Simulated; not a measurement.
Run this with the Python package of the program (0.2.0) and show what comes out.

The script, `c3h6osi.py`:
```python
"""Cost of removing each kind of hydrogen from C3H6OSi, fragments frozen."""

import dft as az
from ase import Atoms


def single_point(molecule, charge=0, unpaired=0):
    calc = molecule.calculation().basis(gaussian="cc-pVDZ").functional("R2SCAN0")
    if charge:
        calc = calc.charge(charge)
    if unpaired:
        calc = calc.spin("collinear", total=unpaired)
    return calc.run().report["free_energy_ev"]

def without(molecule, index):
    rest = az.Crystal.molecule()
    for i, site in enumerate(molecule.cartesian_sites):
        if i != index:
            rest = rest.atom(site.symbol, site.position_ang)
    return rest


def main() -> None:
    atoms = Atoms(["C", "O", "C", "C", "Si", "H", "H", "H", "H", "H", "H"], positions=[
        (0.1938, -1.8949, 1.6773),
        (1.0465, -1.5211, 0.6208),
        (0.5807, -0.4588, -0.0715),
        (0.306, 0.5033, -0.6825),
        (-0.3438, 1.9627, -1.6708),
        (0.0535, -1.0093, 2.3797),
        (0.5674, -2.7189, 2.2003),
        (-0.8004, -2.0953, 1.255),
        (-1.631, 2.4903, -1.0715),
        (0.6509, 3.0718, -1.5566),
        (-0.5584, 1.6133, -3.0593),
    ])
    system = az.Crystal.molecule_from_ase(atoms)

    whole = single_point(system, 0)
    hydrogen = single_point(az.Crystal.molecule().atom("H", (0, 0, 0)), 0, 1)
    print(f"E(molecule) = {whole:.5f} eV, E(H) = {hydrogen:.5f} eV")
    for index in [7, 10]:
        radical = single_point(without(system, index), 0, 1)
        print(f"H{index}: homolysis {96.485332 * (radical + hydrogen - whole):.1f} kJ/mol")
        anion = single_point(without(system, index), -1)
        print(f"H{index}: loss of a proton {96.485332 * (anion - whole):.1f} kJ/mol")


if __name__ == "__main__":
    main()
```

Output of `python c3h6osi.py`:
```text
E(molecule) = -13126.13995 eV, E(H) = -13.58463 eV
H7: homolysis 439.7 kJ/mol
H7: loss of a proton 1769.1 kJ/mol
H10: homolysis 374.8 kJ/mol
H10: loss of a proton 1615.8 kJ/mol
```

Reading the output:
- The settings weren't tested for convergence.
- The geometry is a force-field or estimated start, not a minimum of this method, and the basis set is short of its limit. All parts are taken at fixed geometry, without zero-point energy.
- Anions want diffuse functions, which this basis lacks.
- Finished in 23 s on 1 thread of Intel(R) Xeon(R) 6975P-C (Granite Rapids), on a shared host, peak memory 0.37 GiB.

(Lines on the test bed's own set-up are left out of the output.)
